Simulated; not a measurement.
# C2H6BCl: the cost of one run

Computed with an electronic-structure code, Gaussian basis. Level: PBE0-D4/def2-TZVP structures, single points in def2-TZVPP, no counterpoise correction.

Levels: SPW92, PBE-D4, BLYP-D4, r2SCAN-D4, B97M-V, PBE0-D4, B3LYP-D4, r2SCAN0-D4, BHLYP-D4, CAM-B3LYP-D4, wB97X-V, wB97M-V, B2PLYP, PBE-QIDH, RPA on PBE, Hartree-Fock, MP2, CCSD, CCSD(T).

Cores are frozen in the correlated methods. The 3s and 3p shells of Cu and Zn are frozen; filled d shells are correlated. B3LYP uses VWN-RPA correlation. B2PLYP carries no dispersion term here.

94 further runs of the same task are left out: 94 set aside as unsound or not needed.

## (1) The system as given

The complex: 16 atoms, charge 0, spin multiplicity 1.

Atoms are counted from 1 here; the program's logs count them from 0.

Bond lengths: B1–C3 1.555 Å, B1–C4 1.555 Å, B1–Cl6 1.787 Å, C2–Zn5 1.922 Å, C2–H8 1.091 Å, C2–H9 1.092 Å, C2–H10 1.092 Å, C3–H11 1.099 Å, C3–H12 1.091 Å, C3–H13 1.092 Å, C4–H14 1.099 Å, C4–H15 1.091 Å, C4–H16 1.092 Å, Zn5–F7 1.761 Å. Angles: C3–B1–C4 125.2°, C3–B1–Cl6 117.3°, C4–B1–Cl6 117.3°, Zn5–C2–H8 111.3°, Zn5–C2–H9 110.3°, Zn5–C2–H10 110.3°, H8–C2–H9 108.2°, H8–C2–H10 108.2°, H9–C2–H10 108.5°, B1–C3–H11 107.1°, B1–C3–H12 113.8°, B1–C3–H13 112.8°, H11–C3–H12 106.2°, H11–C3–H13 106.5°, H12–C3–H13 109.9°, B1–C4–H14 107.1°, B1–C4–H15 113.7°, B1–C4–H16 112.9° and more.

As a file:

```xyz
16

B    -1.0558    0.4747   -0.2400
C     2.0430   -0.8395    0.5153
C    -0.7413    0.6253   -1.7552
C    -1.8526   -0.6977    0.3990
Zn    2.1185    0.7781    1.5505
Cl   -0.5687    1.8158    0.8354
F     2.3811    2.1978    2.5584
H     2.9596   -1.4218    0.6224
H     1.9091   -0.6053   -0.5430
H     1.2050   -1.4591    0.8423
H    -1.5903    1.1554   -2.2101
H     0.1422    1.2308   -1.9627
H    -0.6628   -0.3349   -2.2691
H    -2.9157   -0.4191    0.3704
H    -1.6119   -0.8711    1.4489
H    -1.7596   -1.6295   -0.1623
```

Its parts: C2H6BCl holds atoms 1, 3, 4, 6, 11, 12, 13, 14, 15, 16; CH3FZn holds atoms 2, 5, 7, 8, 9, 10. Each part counts its atoms afresh in its own runs.

## (2) Relaxing C2H6BCl alone

Contents of relax-a/in.yaml:

```yaml
crystal:
  periodic: [false, false, false]
  atoms:
    - {symbol: B, position_ang: [-1.055781, 0.474709, -0.239982]}
    - {symbol: C, position_ang: [-0.741293, 0.625295, -1.755226]}
    - {symbol: C, position_ang: [-1.852566, -0.697660, 0.398958]}
    - {symbol: Cl, position_ang: [-0.568723, 1.815754, 0.835351]}
    - {symbol: H, position_ang: [-1.590345, 1.155381, -2.210104]}
    - {symbol: H, position_ang: [0.142242, 1.230771, -1.962732]}
    - {symbol: H, position_ang: [-0.662786, -0.334853, -2.269132]}
    - {symbol: H, position_ang: [-2.915725, -0.419056, 0.370364]}
    - {symbol: H, position_ang: [-1.611875, -0.871118, 1.448893]}
    - {symbol: H, position_ang: [-1.759574, -1.629541, -0.162292]}
basis:
  gaussian: {orbitals: def2-TZVP}
hamiltonian: {xc: pbe0, dispersion: d4}
relax: {f_tol: 0.005, max_steps: 200}
```

Command:

```console
$ dft run in.yaml --threads 4 --pin off --events-out ev --progress --plain --max-ram 66560MiB --backend cuda --devices 0, --max-vram 37GiB
```

Q: Estimate wall time and peak memory on 1 × a share of an NVIDIA H100 with 4 threads of AMD EPYC 7R13, shared host.

About 11 s, with a peak of 0.93 GiB on the host.
